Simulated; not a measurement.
# Yttrium, beta-Sn type under LDA: from relaxation to bulk modulus, part 2 of 2

Aim: take yttrium in the beta-Sn type structure, relax it, solve it on a dense k-mesh, switch on spin-orbit coupling, then scale the cell to 7 volumes from 88 to 112 % of the relaxed one and try a fit of the equation of state. The k-meshes are 10×10×7 for the relaxation; 17×17×10 for the dense run; 10×10×6 for spin-orbit coupling; 12×12×7 for the volumes.

DFT, LDA (PW92), plane waves (420 eV) with PAW, scalar-relativistic.

### Step 4. With spin-orbit coupling

The input, input.yaml:

```yaml
crystal:
  lattice:
    - [-1.9530435834, 2.3821280543, 1.7432648006]
    - [2.3821280543, -1.9530435834, 1.7432648006]
    - [3.8527976435, 3.8527976435, -0.9573958061]
  atoms:
    - { symbol: "Y", position: [0.041651845, 0.958348155, 1.0] }
    - { symbol: "Y", position: [0.708348155, 0.291651845, 0.5] }
hamiltonian:
  xc: lda
  pseudopotentials:
    kind: paw_fr
    paw:
      "Y": "pseudopotentials/Y.paw"
basis:
  ecutwfc: 420
  fft_grid_basis: typed
kpoints:
  mp_grid: { grid: [10, 10, 6], shift: [0, 0, 0] }
magnetization:
  noncollinear: true
  spin_orbit: true
scf:
  occupations: { method: fermi_dirac, width: 0.1 }
```

The program printed (excerpt; [...] marks lines left out):

```text
Warning: <dir> the record states the generating functional pbe (its physics header spells it `PBE`), which answers neither for hamiltonian.xc's functional nor for the lda family's — results may be inconsistent (PPs are generated against a specific XC)
Warning: RAYON_NUM_THREADS=2 ignored (pool sized by the plan → 2); use --threads N
[...]
Pseudopotentials: kind: paw_fr
Pseudopotential: Y, paw_fr, valence charge 11, recommended cutoff 420 eV (normal), <dir>
Functional definition: SPW92
[...]
non-collinear run that drives no moment, with spin-orbit: no starting moment large enough to seed its density (crystal.atoms[].spin), no starting occupations that ask for one, no magnetisation constraint and no magnetic field, so the semilocal B_xc is pinned to zero
Crystal: 2 atoms, lattice volume = 60.015 Å³
Basis set: ecut = 420 eV, 1149 PW (Γ)
Bands: 30, of which v1, the nominal top of the filled ones, is band 22 counted from 1 (21 counted from 0)
Symmetry: 4 space group operations + 4 with time reversal
Magnetic group: BNS 15.86 (UNI 93), of the structure as read, at distance tolerance 3.9e-5 Å
k-points: 172 of 600
Projection manifold: j_resolved (fully-relativistic pseudo-atomic orbitals)
[...]
SCF iter   1: F=—  HF=-7492.619902 eV  |F-HF|=—  |Δ(HF+E_count)|=         —  Δρ=1.19e-2  dr2=1.33e-1  dr2_m=0.00e0 (ungated)  ethr=3.10e-3  |M|=0.00e0 ∫|m|=0.00e0 μB  |m|>n=0.0e0 m-floor=0.0e0 τ_xc=0.0e0  β_m=0.30  ⟨swp⟩=5.1  Hψ=13427  notcnv=0
[...]
spin=Noncollinear: Kerker preconditioning applied to the charge; magnetization (m_x, m_y, m_z) channels mix plain (no charge-response kernel on spin).
[...]
SCF iter   6: F=-7492.571425 eV  HF=-7492.571425 eV  |F-HF|=6.08e-10  |Δ(HF+E_count)|=   2.42e-7  Δρ=6.71e-6  dr2=2.78e-8  dr2_m=0.00e0 (ungated)  ethr=4.55e-10  |M|=0.00e0 ∫|m|=0.00e0 μB  |m|>n=0.0e0 m-floor=0.0e0 τ_xc=0.0e0  ⟨swp⟩=2.0  Hψ=5186  notcnv=0
[...]
SCF converged after 6 iterations
Magnetization: |M| = 0.0000 μB,  M = (+0.0000, +0.0000, +0.0000) μB
Absolute magnetization: 0.0000 μB (∫|m|)
  site 0: m = (+0.0000, +0.0000, +0.0000) μB, |m| = 0.0000 μB  (R = 1.42 Å)
  site 1: m = (+0.0000, +0.0000, +0.0000) μB, |m| = 0.0000 μB  (R = 1.42 Å)
Free energy (F): -7492.571425 eV
[...]
E sigma→0 (E₀):  -7492.515094 eV
Entropy (-TS):   -0.112662 eV (-56.331 meV/atom)
Fermi energy:    10.139216 eV
[...]
```

It took 9.2 s on 2 threads of an x86-64 CPU, shared host; peak memory 0.77 GiB.

Side by side:

```tsv
	scalar-relativistic	with spin-orbit coupling
k-mesh	17×17×10	10×10×6
gap on the mesh	none (levels filled in part)	none (levels filled in part)
```

The meshes differ, so small differences between the columns need not come from spin-orbit coupling.

### Step 5. Volume × 0.88

The input, input.yaml:

```yaml
crystal:
  lattice:
    - [-1.8715703614, 2.2827551323, 1.6705427163]
    - [2.2827551323, -1.8715703614, 1.6705427163]
    - [3.6920742269, 3.6920742269, -0.9174570553]
  atoms:
    - { symbol: "Y", position: [0.041651845, 0.958348155, 1.0] }
    - { symbol: "Y", position: [0.708348155, 0.291651845, 0.5] }
hamiltonian:
  xc: lda
  pseudopotentials:
    kind: paw
    paw:
      "Y": "pseudopotentials/Y.paw"
basis:
  ecutwfc: 420
  fft_grid_basis: typed
kpoints:
  mp_grid: { grid: [12, 12, 7], shift: [0, 0, 0] }
magnetization:
  spin_polarized: false
scf:
  occupations: { method: fermi_dirac, width: 0.1 }
  lower_state_search: "off"
output:
  stress: true
```

The program printed (excerpt; [...] marks lines left out):

```text
Warning: <dir> the record states the generating functional pbe (its physics header spells it `PBE`), which answers neither for hamiltonian.xc's functional nor for the lda family's — results may be inconsistent (PPs are generated against a specific XC)
Warning: RAYON_NUM_THREADS=2 ignored (pool sized by the plan → 2); use --threads N
[...]
Pseudopotentials: kind: paw
Pseudopotential: Y, paw, valence charge 11, recommended cutoff 420 eV (normal), <dir>
Functional definition: SPW92
[...]
Crystal: 2 atoms, lattice volume = 52.813 Å³
Basis set: ecut = 420 eV, 1085 PW (Γ)
Bands: 15, of which v1, the nominal top of the filled ones, is band 11 counted from 1 (10 counted from 0)
Symmetry: 4 space group operations
Space group: C2/c (ITA 15), of the structure as read, at distance tolerance 3.8e-5 Å
k-points: 277 of 1008
[...]
SCF iter   1: F=—  HF=-7491.031485 eV  |F-HF|=—  |Δ(HF+E_count)|=         —  Δρ=5.77e-3  dr2=6.03e-3  ethr=1.77e-3  ⟨swp⟩=4.6  Hψ=18386  notcnv=0
[...]
SCF iter   6: F=-7491.030140 eV  HF=-7491.030140 eV  |F-HF|=7.06e-9  |Δ(HF+E_count)|=   7.58e-8  Δρ=4.43e-6  dr2=8.54e-9  ethr=4.55e-10  ⟨swp⟩=4.0  Hψ=12415  notcnv=0
[...]
SCF converged after 6 iterations
Free energy (F): -7491.030140 eV
[...]
E sigma→0 (E₀):  -7490.977603 eV
Entropy (-TS):   -0.105074 eV (-52.537 meV/atom)
Fermi energy:    11.783895 eV
[...]
--- Stress (GPa, compression-positive) ---
        6.962302       0.340696      -0.052498
        0.340696       6.962302      -0.052498
       -0.052498      -0.052498       6.640154
  P = ⅓ Tr σ = 6.8549 GPa (68.549 kbar)
```

Run time: 3 s. Hardware: 2 threads of an x86-64 CPU, shared host; peak memory 0.55 GiB.

### Step 6. Volume × 0.92

Changes to input.yaml since step 5:

```diff
@@ -2,5 +2,5 @@
   lattice:
-    - [-1.8715703614, 2.2827551323, 1.6705427163]
-    - [2.2827551323, -1.8715703614, 1.6705427163]
-    - [3.6920742269, 3.6920742269, -0.9174570553]
+    - [-1.8995083663, 2.3168311283, 1.6954798662]
+    - [2.3168311283, -1.8995083663, 1.6954798662]
+    - [3.7471879377, 3.7471879377, -0.9311524633]
   atoms:
```

The program printed (excerpt; [...] marks lines left out):

```text
Warning: <dir> the record states the generating functional pbe (its physics header spells it `PBE`), which answers neither for hamiltonian.xc's functional nor for the lda family's — results may be inconsistent (PPs are generated against a specific XC)
Warning: RAYON_NUM_THREADS=2 ignored (pool sized by the plan → 2); use --threads N
[...]
Pseudopotentials: kind: paw
Pseudopotential: Y, paw, valence charge 11, recommended cutoff 420 eV (normal), <dir>
Functional definition: SPW92
[...]
Crystal: 2 atoms, lattice volume = 55.214 Å³
Basis set: ecut = 420 eV, 1085 PW (Γ)
Bands: 15, of which v1, the nominal top of the filled ones, is band 11 counted from 1 (10 counted from 0)
Symmetry: 4 space group operations
Space group: C2/c (ITA 15), of the structure as read, at distance tolerance 3.8e-5 Å
k-points: 277 of 1008
[...]
SCF iter   1: F=—  HF=-7491.113409 eV  |F-HF|=—  |Δ(HF+E_count)|=         —  Δρ=5.49e-3  dr2=5.03e-3  ethr=1.77e-3  ⟨swp⟩=4.5  Hψ=18356  notcnv=0
[...]
SCF iter   6: F=-7491.112354 eV  HF=-7491.112354 eV  |F-HF|=1.58e-8  |Δ(HF+E_count)|=   7.85e-8  Δρ=7.00e-6  dr2=2.24e-8  ethr=4.55e-10  ⟨swp⟩=4.0  Hψ=14149  notcnv=0
[...]
SCF converged after 6 iterations
Free energy (F): -7491.112354 eV
[...]
E sigma→0 (E₀):  -7491.057228 eV
Entropy (-TS):   -0.110251 eV (-55.126 meV/atom)
Fermi energy:    11.189332 eV
[...]
--- Stress (GPa, compression-positive) ---
        4.261631       0.217331      -0.022216
        0.217331       4.261631      -0.022216
       -0.022216      -0.022216       4.054640
  P = ⅓ Tr σ = 4.1926 GPa (41.926 kbar)
```

It took 2.8 s on 2 threads of an x86-64 CPU, shared host; peak memory 0.54 GiB.

### Step 7. Volume × 0.96

Changes to input.yaml since step 6:

```diff
@@ -2,5 +2,5 @@
   lattice:
-    - [-1.8995083663, 2.3168311283, 1.6954798662]
-    - [2.3168311283, -1.8995083663, 1.6954798662]
-    - [3.7471879377, 3.7471879377, -0.9311524633]
+    - [-1.9266478668, 2.3499331881, 1.71970428]
+    - [2.3499331881, -1.9266478668, 1.71970428]
+    - [3.8007264273, 3.8007264273, -0.9444564388]
   atoms:
@@ -26 +26,5 @@
   stress: true
+  write_density: true
+  write_potential: true
+  elf: true
+  volumetric_format: npy
```

The program printed (excerpt; [...] marks lines left out):

```text
Warning: <dir> the record states the generating functional pbe (its physics header spells it `PBE`), which answers neither for hamiltonian.xc's functional nor for the lda family's — results may be inconsistent (PPs are generated against a specific XC)
Warning: RAYON_NUM_THREADS=2 ignored (pool sized by the plan → 2); use --threads N
[...]
Pseudopotentials: kind: paw
Pseudopotential: Y, paw, valence charge 11, recommended cutoff 420 eV (normal), <dir>
Functional definition: SPW92
[...]
Crystal: 2 atoms, lattice volume = 57.614 Å³
Basis set: ecut = 420 eV, 1105 PW (Γ)
Bands: 15, of which v1, the nominal top of the filled ones, is band 11 counted from 1 (10 counted from 0)
Symmetry: 4 space group operations
Space group: C2/c (ITA 15), of the structure as read, at distance tolerance 3.9e-5 Å
k-points: 277 of 1008
[...]
SCF iter   1: F=—  HF=-7491.158717 eV  |F-HF|=—  |Δ(HF+E_count)|=         —  Δρ=5.30e-3  dr2=4.65e-3  ethr=1.77e-3  ⟨swp⟩=4.4  Hψ=18297  notcnv=0
[...]
SCF iter   6: F=-7491.157777 eV  HF=-7491.157777 eV  |F-HF|=1.39e-8  |Δ(HF+E_count)|=   5.35e-8  Δρ=6.18e-6  dr2=1.91e-8  ethr=4.55e-10  ⟨swp⟩=7.1  Hψ=22639  notcnv=0
[...]
SCF converged after 6 iterations
Free energy (F): -7491.157777 eV
[...]
E sigma→0 (E₀):  -7491.100602 eV
Entropy (-TS):   -0.114350 eV (-57.175 meV/atom)
Fermi energy:    10.641757 eV
[...]
--- Stress (GPa, compression-positive) ---
        1.967934       0.115367       0.002536
        0.115367       1.967934       0.002536
        0.002536       0.002536       1.856233
  P = ⅓ Tr σ = 1.9307 GPa (19.307 kbar)
--- Band table (eV; the first three rows and the last of 277) ---
  k-point 0: bands = ["-31.6003", "-31.4673", "-12.1285", "-11.3823", "-11.3821", "-11.2446", "-11.2445", "-11.1960", "5.8202", "8.5724", "12.0767", "12.4405", "12.4438", "12.8302", "13.1595"]
[...]
```

Wall time 4.6 s (2 threads of an x86-64 CPU, shared host); peak memory 0.56 GiB.

### Step 8. Volume × 1.0

Changes to input.yaml since step 7:

```diff
@@ -2,5 +2,5 @@
   lattice:
-    - [-1.9266478668, 2.3499331881, 1.71970428]
-    - [2.3499331881, -1.9266478668, 1.71970428]
-    - [3.8007264273, 3.8007264273, -0.9444564388]
+    - [-1.9530435834, 2.3821280543, 1.7432648006]
+    - [2.3821280543, -1.9530435834, 1.7432648006]
+    - [3.8527976435, 3.8527976435, -0.9573958061]
   atoms:
```

The program printed (excerpt; [...] marks lines left out):

```text
Warning: <dir> the record states the generating functional pbe (its physics header spells it `PBE`), which answers neither for hamiltonian.xc's functional nor for the lda family's — results may be inconsistent (PPs are generated against a specific XC)
Warning: RAYON_NUM_THREADS=2 ignored (pool sized by the plan → 2); use --threads N
[...]
Pseudopotentials: kind: paw
Pseudopotential: Y, paw, valence charge 11, recommended cutoff 420 eV (normal), <dir>
Functional definition: SPW92
[...]
Crystal: 2 atoms, lattice volume = 60.015 Å³
Basis set: ecut = 420 eV, 1149 PW (Γ)
Bands: 15, of which v1, the nominal top of the filled ones, is band 11 counted from 1 (10 counted from 0)
Symmetry: 4 space group operations
Space group: C2/c (ITA 15), of the structure as read, at distance tolerance 3.9e-5 Å
k-points: 277 of 1008
[...]
SCF iter   1: F=—  HF=-7491.172958 eV  |F-HF|=—  |Δ(HF+E_count)|=         —  Δρ=5.16e-3  dr2=4.48e-3  ethr=1.77e-3  ⟨swp⟩=4.4  Hψ=18255  notcnv=0
[...]
SCF iter   6: F=-7491.171861 eV  HF=-7491.171861 eV  |F-HF|=1.01e-8  |Δ(HF+E_count)|=   4.08e-8  Δρ=4.98e-6  dr2=1.36e-8  ethr=4.55e-10  ⟨swp⟩=7.0  Hψ=22230  notcnv=0
[...]
SCF converged after 6 iterations
Free energy (F): -7491.171861 eV
[...]
E sigma→0 (E₀):  -7491.113064 eV
Entropy (-TS):   -0.117593 eV (-58.796 meV/atom)
Fermi energy:    10.135964 eV
[...]
--- Stress (GPa, compression-positive) ---
        0.011944       0.036484       0.021357
        0.036484       0.011944       0.021357
        0.021357       0.021357      -0.025948
  P = ⅓ Tr σ = -0.0007 GPa (-0.007 kbar)
--- Band table (eV; the first three rows and the last of 277) ---
  k-point 0: bands = ["-32.1923", "-32.0801", "-12.6556", "-12.0007", "-12.0005", "-11.8785", "-11.8784", "-11.8352", "5.3622", "8.1350", "11.4135", "11.9054", "11.9085", "12.2756", "12.5874"]
[...]
```

It took 5 s on 2 threads of an x86-64 CPU, shared host; peak memory 0.57 GiB.

### Step 9. Volume × 1.04

Changes to input.yaml since step 8:

```diff
@@ -2,5 +2,5 @@
   lattice:
-    - [-1.9530435834, 2.3821280543, 1.7432648006]
-    - [2.3821280543, -1.9530435834, 1.7432648006]
-    - [3.8527976435, 3.8527976435, -0.9573958061]
+    - [-1.9787444726, 2.4134754394, 1.766205126]
+    - [2.4134754394, -1.9787444726, 1.766205126]
+    - [3.9034981635, 3.9034981635, -0.9699945642]
   atoms:
@@ -26,5 +26 @@
   stress: true
-  write_density: true
-  write_potential: true
-  elf: true
-  volumetric_format: npy
```

The program printed (excerpt; [...] marks lines left out):

```text
Warning: <dir> the record states the generating functional pbe (its physics header spells it `PBE`), which answers neither for hamiltonian.xc's functional nor for the lda family's — results may be inconsistent (PPs are generated against a specific XC)
Warning: RAYON_NUM_THREADS=2 ignored (pool sized by the plan → 2); use --threads N
[...]
Pseudopotentials: kind: paw
Pseudopotential: Y, paw, valence charge 11, recommended cutoff 420 eV (normal), <dir>
Functional definition: SPW92
[...]
Crystal: 2 atoms, lattice volume = 62.415 Å³
Basis set: ecut = 420 eV, 1201 PW (Γ)
Bands: 15, of which v1, the nominal top of the filled ones, is band 11 counted from 1 (10 counted from 0)
Symmetry: 4 space group operations
Space group: C2/c (ITA 15), of the structure as read, at distance tolerance 4.0e-5 Å
k-points: 277 of 1008
[...]
SCF iter   1: F=—  HF=-7491.160140 eV  |F-HF|=—  |Δ(HF+E_count)|=         —  Δρ=4.97e-3  dr2=4.19e-3  ethr=1.77e-3  ⟨swp⟩=4.4  Hψ=18207  notcnv=0
[...]
SCF iter   6: F=-7491.159140 eV  HF=-7491.159140 eV  |F-HF|=1.32e-8  |Δ(HF+E_count)|=   3.60e-8  Δρ=5.36e-6  dr2=1.73e-8  ethr=4.55e-10  ⟨swp⟩=4.0  Hψ=12424  notcnv=0
[...]
SCF converged after 6 iterations
Free energy (F): -7491.159140 eV
[...]
E sigma→0 (E₀):  -7491.099000 eV
Entropy (-TS):   -0.120281 eV (-60.141 meV/atom)
Fermi energy:    9.667553 eV
[...]
--- Stress (GPa, compression-positive) ---
       -1.659557      -0.018375       0.034030
       -0.018375      -1.659557       0.034030
        0.034030       0.034030      -1.646037
  P = ⅓ Tr σ = -1.6551 GPa (-16.551 kbar)
```

It took 3.8 s on 2 threads of an x86-64 CPU, shared host; peak memory 0.57 GiB.

### Step 10. Volume × 1.08

Changes to input.yaml since step 9:

```diff
@@ -2,5 +2,5 @@
   lattice:
-    - [-1.9787444726, 2.4134754394, 1.766205126]
-    - [2.4134754394, -1.9787444726, 1.766205126]
-    - [3.9034981635, 3.9034981635, -0.9699945642]
+    - [-2.0037945302, 2.4440290049, 1.7885645266]
+    - [2.4440290049, -2.0037945302, 1.7885645266]
+    - [3.9529147787, 3.9529147787, -0.98227428]
   atoms:
```

The program printed (excerpt; [...] marks lines left out):

```text
Warning: <dir> the record states the generating functional pbe (its physics header spells it `PBE`), which answers neither for hamiltonian.xc's functional nor for the lda family's — results may be inconsistent (PPs are generated against a specific XC)
Warning: RAYON_NUM_THREADS=2 ignored (pool sized by the plan → 2); use --threads N
[...]
Pseudopotentials: kind: paw
Pseudopotential: Y, paw, valence charge 11, recommended cutoff 420 eV (normal), <dir>
Functional definition: SPW92
[...]
Crystal: 2 atoms, lattice volume = 64.816 Å³
Basis set: ecut = 420 eV, 1243 PW (Γ)
Bands: 15, of which v1, the nominal top of the filled ones, is band 11 counted from 1 (10 counted from 0)
Symmetry: 4 space group operations
Space group: C2/c (ITA 15), of the structure as read, at distance tolerance 4.0e-5 Å
k-points: 277 of 1008
[...]
SCF iter   1: F=—  HF=-7491.124289 eV  |F-HF|=—  |Δ(HF+E_count)|=         —  Δρ=4.79e-3  dr2=4.02e-3  ethr=1.77e-3  ⟨swp⟩=4.3  Hψ=18171  notcnv=0
[...]
SCF iter   6: F=-7491.123451 eV  HF=-7491.123451 eV  |F-HF|=1.70e-8  |Δ(HF+E_count)|=   5.62e-8  Δρ=5.98e-6  dr2=2.24e-8  ethr=4.55e-10  ⟨swp⟩=3.9  Hψ=12488  notcnv=0
[...]
SCF converged after 6 iterations
Free energy (F): -7491.123451 eV
[...]
E sigma→0 (E₀):  -7491.062060 eV
Entropy (-TS):   -0.122782 eV (-61.391 meV/atom)
Fermi energy:    9.232677 eV
[...]
--- Stress (GPa, compression-positive) ---
       -3.087211      -0.051487       0.041153
       -0.051487      -3.087211       0.041153
        0.041153       0.041153      -3.042606
  P = ⅓ Tr σ = -3.0723 GPa (-30.723 kbar)
```

Run time: 3.8 s. Hardware: 2 threads of an x86-64 CPU, shared host; peak memory 0.57 GiB.

### Step 11. Volume × 1.12

Changes to input.yaml since step 10:

```diff
@@ -2,5 +2,5 @@
   lattice:
-    - [-2.0037945302, 2.4440290049, 1.7885645266]
-    - [2.4440290049, -2.0037945302, 1.7885645266]
-    - [3.9529147787, 3.9529147787, -0.98227428]
+    - [-2.0282334575, 2.4738371744, 1.810378439]
+    - [2.4738371744, -2.0282334575, 1.810378439]
+    - [4.0011258079, 4.0011258079, -0.9942544153]
   atoms:
```

The program printed (excerpt; [...] marks lines left out):

```text
Warning: <dir> the record states the generating functional pbe (its physics header spells it `PBE`), which answers neither for hamiltonian.xc's functional nor for the lda family's — results may be inconsistent (PPs are generated against a specific XC)
Warning: RAYON_NUM_THREADS=2 ignored (pool sized by the plan → 2); use --threads N
[...]
Pseudopotentials: kind: paw
Pseudopotential: Y, paw, valence charge 11, recommended cutoff 420 eV (normal), <dir>
Functional definition: SPW92
[...]
Crystal: 2 atoms, lattice volume = 67.217 Å³
Basis set: ecut = 420 eV, 1315 PW (Γ)
Bands: 15, of which v1, the nominal top of the filled ones, is band 11 counted from 1 (10 counted from 0)
Symmetry: 4 space group operations
Space group: C2/c (ITA 15), of the structure as read, at distance tolerance 4.1e-5 Å
k-points: 277 of 1008
[...]
SCF iter   1: F=—  HF=-7491.068874 eV  |F-HF|=—  |Δ(HF+E_count)|=         —  Δρ=4.64e-3  dr2=4.00e-3  ethr=1.77e-3  ⟨swp⟩=4.2  Hψ=18130  notcnv=0
[...]
SCF iter   6: F=-7491.068108 eV  HF=-7491.068108 eV  |F-HF|=2.32e-8  |Δ(HF+E_count)|=   9.64e-8  Δρ=7.01e-6  dr2=3.11e-8  ethr=4.55e-10  ⟨swp⟩=4.0  Hψ=12630  notcnv=0
[...]
SCF converged after 6 iterations
Free energy (F): -7491.068108 eV
[...]
E sigma→0 (E₀):  -7491.005411 eV
Entropy (-TS):   -0.125393 eV (-62.697 meV/atom)
Fermi energy:    8.827839 eV
[...]
--- Stress (GPa, compression-positive) ---
       -4.303167      -0.068187       0.044084
       -0.068187      -4.303167       0.044084
        0.044084       0.044084      -4.242848
  P = ⅓ Tr σ = -4.2831 GPa (-42.831 kbar)
```

Wall time 3.7 s (2 threads of an x86-64 CPU, shared host); peak memory 0.58 GiB.

### Step 12. The equation of state

All volumes keep the relaxed shape and fractional coordinates.

```tsv
V (Å³/atom)	E − E₀ (meV/atom)	P from the stress (GPa)	P from the fit (GPa)
26.407	67.8	6.85	6.64
27.607	28.0	4.19	4.04
28.807	6.3	1.93	1.81
30.007	0.0	0.00	-0.10
31.208	7.1	-1.66	-1.74
32.408	25.5	-3.07	-3.16
33.608	53.9	-4.28	-4.36
```

A third-order Birch-Murnaghan fit gives V₀ = 29.940 Å³/atom, B₀ = 45 GPa and B₀′ = 2.8; it misses no point by more than 0.03 meV/atom.

The fit is made to E(σ → 0), while the stress belongs to the free energy F; that is one source of the offset between the two pressures.

### Step 13. Summary of results

This closing draws on all 2 parts.

| quantity | value |
| --- | --- |
| space group (spins left aside) | C2/c (No. 15) |
| conventional cell | a = 3.539 Å, b = 6.131 Å, c = 5.532 Å, β = 90.09° |
| volume | 30.007 Å³/atom |
| shortest distance | 3.437 Å |
| gap on the mesh | none (levels filled in part) |
| highest ELF outside the cores | 0.77, 2.47 Å from the nearest atom |
| V₀, B₀, B₀′ | 29.940 Å³/atom, 45 GPa, 2.8 |

**Reading.** The relaxation shrank the cell by 13.4 % in volume. What began as beta-Sn type has relaxed into hcp. What follows belongs to that structure, not to the type named at the start. The mesh has less symmetry than the lattice, which may have let the distortion in. Levels at the Fermi energy are filled in part, as in a metal. The total energy of the spin-orbit run lies -0.70 eV/atom from the scalar one, but the two kinds of run don't share a zero of energy: only differences within one kind count. B₀ comes out at 45 GPa; letting shape and positions relax at each volume could only lower it.
